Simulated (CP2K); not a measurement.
**GaGeH5 (SMILES [GaH2][GeH3]): PBE/DZVP-MOLOPT-SR-GTH (core potential)**

Aim: the energy change on altering one bond length of GaGeH5 at PBE/DZVP-MOLOPT-SR-GTH (core potential), from 2 runs. 

Program for the calculation: CP2K 2026.2.

2 further runs of the same task are left out: 2 set aside as unsound or not needed.

## Step 1: Starting point

GaGeH5 has 7 atoms, charge 0, and is taken as a singlet. SMILES: `[GaH2][GeH3]`. Geometry: relaxed at PBE0-D4/def2-TZVP.

Bond lengths: Ga1–Ge2 2.444 Å, Ga1–H3 1.572 Å, Ga1–H4 1.572 Å, Ge2–H5 1.540 Å, Ge2–H6 1.543 Å, Ge2–H7 1.540 Å. Angles: Ga1–Ge2–H5 113.0°, Ga1–Ge2–H6 109.4°, Ga1–Ge2–H7 112.6°, Ge2–Ga1–H3 120.3°, Ge2–Ga1–H4 120.7°, H5–Ge2–H6 106.9°, H5–Ge2–H7 107.8°, H6–Ge2–H7 106.8°, H3–Ga1–H4 119.0°.

## Step 2: The energy at PBE/DZVP-MOLOPT-SR-GTH (core potential)

Input file mol.inp:

```
&GLOBAL
 PROJECT_NAME mol
 RUN_TYPE ENERGY
 PRINT_LEVEL MEDIUM
&END GLOBAL

&FORCE_EVAL
 METHOD QUICKSTEP
 &DFT
  BASIS_SET_FILE_NAME BASIS_MOLOPT
  POTENTIAL_FILE_NAME GTH_POTENTIALS
  CHARGE 0
  MULTIPLICITY 1
  &QS
   METHOD GPW
   EPS_DEFAULT 1.0E-10
  &END QS
  &MGRID
   CUTOFF 400
   REL_CUTOFF 50
   NGRIDS 4
  &END MGRID
  &POISSON
   PERIODIC NONE
   POISSON_SOLVER MULTIPOLE
  &END POISSON
  &SCF
   SCF_GUESS ATOMIC
   EPS_SCF 1.0E-06
   MAX_SCF 80
   ADDED_MOS 5
   &DIAGONALIZATION
    ALGORITHM STANDARD
   &END DIAGONALIZATION
   &MIXING
    METHOD BROYDEN_MIXING
    ALPHA 0.3
    NBUFFER 8
   &END MIXING
  &END SCF
  &XC
   &XC_FUNCTIONAL PBE
   &END XC_FUNCTIONAL
  &END XC
  &PRINT
   &MOMENTS
    PERIODIC F
    REFERENCE COM
    MAX_MOMENT 1
   &END MOMENTS
   &MO ON
    ENERGIES T
    OCCUPATION_NUMBERS T
    NDIGITS 6
    &EACH
     QS_SCF 0
    &END EACH
    ADD_LAST NUMERIC
   &END MO
   &HIRSHFELD OFF
   &END HIRSHFELD
  &END PRINT
 &END DFT
 &SUBSYS
  &CELL
   ABC [angstrom] 10.5 11.1 9.5
   PERIODIC NONE
  &END CELL
  &COORD
   Ga    -0.366500    -1.359600     0.111400
   Ge     0.277800     0.987900    -0.107400
   H      0.529900    -2.354300     0.935000
   H     -1.693000    -1.891700    -0.542800
   H     -0.307500     1.657300    -1.364600
   H     -0.246100     1.779800     1.109100
   H      1.805500     1.180600    -0.140600
  &END COORD
  &TOPOLOGY
   &CENTER_COORDINATES
   &END CENTER_COORDINATES
  &END TOPOLOGY
  &KIND Ga
   BASIS_SET DZVP-MOLOPT-SR-GTH-q13
   POTENTIAL GTH-PBE-q13
  &END KIND
  &KIND Ge
   BASIS_SET DZVP-MOLOPT-SR-GTH-q4
   POTENTIAL GTH-PBE-q4
  &END KIND
  &KIND H
   BASIS_SET DZVP-MOLOPT-SR-GTH-q1
   POTENTIAL GTH-PBE-q1
  &END KIND
 &END SUBSYS
&END FORCE_EVAL
```

Started as:

```sh
$ OMP_NUM_THREADS=1 cp2k.psmp mol.inp > mol.out
```

Standard output, cut to the lines that bear on the results:

```text
CP2K| version string:                                       CP2K version 2026.2
[...]
 GLOBAL| Method name                                                        CP2K
[...]
 GLOBAL| Run type                                                         ENERGY
[...]
 DFT| Spin restricted Kohn-Sham (RKS) calculation                            RKS
 DFT| Multiplicity                                                             1
[...]
 DFT| Charge                                                                   0
[...]
 FUNCTIONAL| PBE:
 QS| Method:                                                                 GPW
[...]
 QS| Density cutoff [a.u.]:                                                200.0
[...]
 QS| Relative density cutoff [a.u.]:                                        25.0
[...]
                             - Atoms:                                          7
[...]
                             - Spherical basis functions:                     63
[...]
 Number of electrons:                                                         22
[...]
     1 NoMix/Diag. 0.30E+00    2.1     0.97149514       -80.6851800709 -8.07E+01
[...]
    18 Broy./Diag. 0.30E+00    2.8     0.00000053       -81.3605744710  5.09E-06
  *** SCF run converged in    18 steps ***
[...]
  Overlap energy of the core charge distribution:               0.00000193001383
  Self energy of the core charge distribution:               -112.70465197420835
  Core Hamiltonian energy:                                     33.60651462069988
  Hartree energy:                                              10.76637909007982
  Exchange-correlation energy:                                -13.02881813762209
  Total energy:                                               -81.36057447103690
[...]
                     Mulliken Population Analysis
 #  Atom  Element  Kind  Atomic population                           Net charge
       1     Ga       1         13.128888                             -0.128888
       2     Ge       2          4.292811                             -0.292811
       3     H        3          0.906004                              0.093996
       4     H        3          0.905754                              0.094246
       5     H        3          0.922206                              0.077794
       6     H        3          0.922318                              0.077682
       7     H        3          0.922019                              0.077981
 # Total charge                             22.000000                 -0.000000
[...]
  Dipole moment [Debye]
    X=  0.5290999E-02 Y= -0.1566583E-01 Z= -0.2006346E-01  Total=      0.0259991
 ENERGY| Total FORCE_EVAL ( QS ) energy [hartree]            -81.360574471036898
[...]
```

Wall time 51 s (1 thread of Intel Xeon Platinum 8175M at 2.50GHz (Skylake/Cascade Lake), shared host); peak memory 1.5 GiB.

## Step 3: The distorted shape, same level

Input file molecule.inp:

```
&GLOBAL
  PROJECT_NAME molecule
  RUN_TYPE ENERGY
  PRINT_LEVEL MEDIUM
&END

&FORCE_EVAL
  METHOD QS
  &DFT
    BASIS_SET_FILE_NAME BASIS_MOLOPT
    POTENTIAL_FILE_NAME GTH_POTENTIALS
    ! Quickstep
    &QS
      METHOD GPW
      EPS_DEFAULT 1.0E-10
    &END
    ! real-space grids
    &MGRID
      CUTOFF 400
      REL_CUTOFF 50
      NGRIDS 4
    &END
    &POISSON
      PERIODIC NONE
      POISSON_SOLVER MULTIPOLE
    &END
    &SCF
      SCF_GUESS ATOMIC
      EPS_SCF 1.0E-06
      MAX_SCF 40
      &OT
        MINIMIZER DIIS
        PRECONDITIONER FULL_SINGLE_INVERSE
      &END
      &OUTER_SCF
        EPS_SCF 1.0E-06
        MAX_SCF 10
      &END
    &END
    &XC
      &XC_FUNCTIONAL PBE
      &END
    &END
    &PRINT
      &MOMENTS
        PERIODIC F
        REFERENCE COM
        MAX_MOMENT 1
      &END
      &MO_CUBES
        NLUMO 1
        NHOMO -1
        WRITE_CUBE F
      &END
      &HIRSHFELD OFF
      &END
    &END
  &END
  &SUBSYS
    ! box in angstrom
    &CELL
      ABC 10.5 11.3 9.5
      PERIODIC NONE
    &END
    &COORD
      Ga    -0.500940    -1.210417    -0.012122
      Ge     0.143360     1.137083    -0.230922
      H      0.529900    -2.354300     0.935000
      H     -1.827440    -1.742517    -0.666322
      H     -0.441940     1.806483    -1.488122
      H     -0.380540     1.928983     0.985578
      H      1.671060     1.329783    -0.264122
    &END
    &TOPOLOGY
      &CENTER_COORDINATES
      &END
    &END
    &KIND Ga
      BASIS_SET DZVP-MOLOPT-SR-GTH-q13
      POTENTIAL GTH-PBE-q13
    &END
    &KIND Ge
      BASIS_SET DZVP-MOLOPT-SR-GTH-q4
      POTENTIAL GTH-PBE-q4
    &END
    &KIND H
      BASIS_SET DZVP-MOLOPT-SR-GTH-q1
      POTENTIAL GTH-PBE-q1
    &END
  &END
&END
```

Started as:

```sh
$ OMP_NUM_THREADS=1 cp2k.psmp -i molecule.inp -o molecule.out
```

Standard output, cut to the lines that bear on the results:

```text
CP2K| version string:                                       CP2K version 2026.2
[...]
 GLOBAL| Method name                                                        CP2K
[...]
 GLOBAL| Run type                                                         ENERGY
[...]
 DFT| Spin restricted Kohn-Sham (RKS) calculation                            RKS
 DFT| Multiplicity                                                             1
[...]
 DFT| Charge                                                                   0
[...]
 FUNCTIONAL| PBE:
 QS| Method:                                                                 GPW
[...]
 QS| Density cutoff [a.u.]:                                                200.0
[...]
 QS| Relative density cutoff [a.u.]:                                        25.0
[...]
                             - Atoms:                                          7
[...]
                             - Spherical basis functions:                     63
[...]
 Number of electrons:                                                         22
[...]
     1 OT DIIS     0.80E-01    2.1     0.27424114       -78.8780888727 -7.89E+01
[...]
    32 OT DIIS     0.80E-01    2.2     0.00000091       -81.3493782817 -1.37E-10
  *** SCF run converged in    32 steps ***
[...]
  Overlap energy of the core charge distribution:               0.00000184346086
  Self energy of the core charge distribution:               -112.70465197420835
  Core Hamiltonian energy:                                     33.54419723797701
  Hartree energy:                                              10.80733010781363
  Exchange-correlation energy:                                -12.99625549673944
  Total energy:                                               -81.34937828169629
[...]
  Dipole moment [Debye]
    X= -0.1407234E+00 Y=  0.2917155E+00 Z= -0.1963654E+00  Total=      0.3787617
[...]
 HOMO - LUMO gap [eV] :    3.599367
 ENERGY| Total FORCE_EVAL ( QS ) energy [hartree]            -81.349378281696289
[...]
```

Run time: 82 s. Hardware: 1 thread of Intel Xeon Platinum 8175M at 2.50GHz (Skylake/Cascade Lake), shared host; peak memory 0.89 GiB.

## Step 4: Summary of results

Level: PBE/DZVP-MOLOPT-SR-GTH (core potential).

| quantity | value |
| --- | --- |
| first shape: total energy | -81.36057 Eh |
| first shape: dipole moment | 0.03 D |
| first shape: HOMO energy | -6.27 eV |
| first shape: LUMO energy | -2.66 eV |
| first shape: HOMO–LUMO gap | 3.61 eV |
| distorted shape: total energy | -81.34938 Eh |
| distorted shape: dipole moment | 0.38 D |
| distorted shape: HOMO energy | -6.27 eV |
| distorted shape: LUMO energy | -2.67 eV |
| distorted shape: HOMO–LUMO gap | 3.60 eV |
| energy change with the Ga1–H3 bond stretched from 1.572 to 1.808 Å | 0.305 eV |

**Reading.** With the Ga1–H3 bond stretched from 1.572 to 1.808 Å the energy rises by 0.30 eV (7.0 kcal/mol). The first shape isn't relaxed at this level, so the change isn't measured from a minimum.
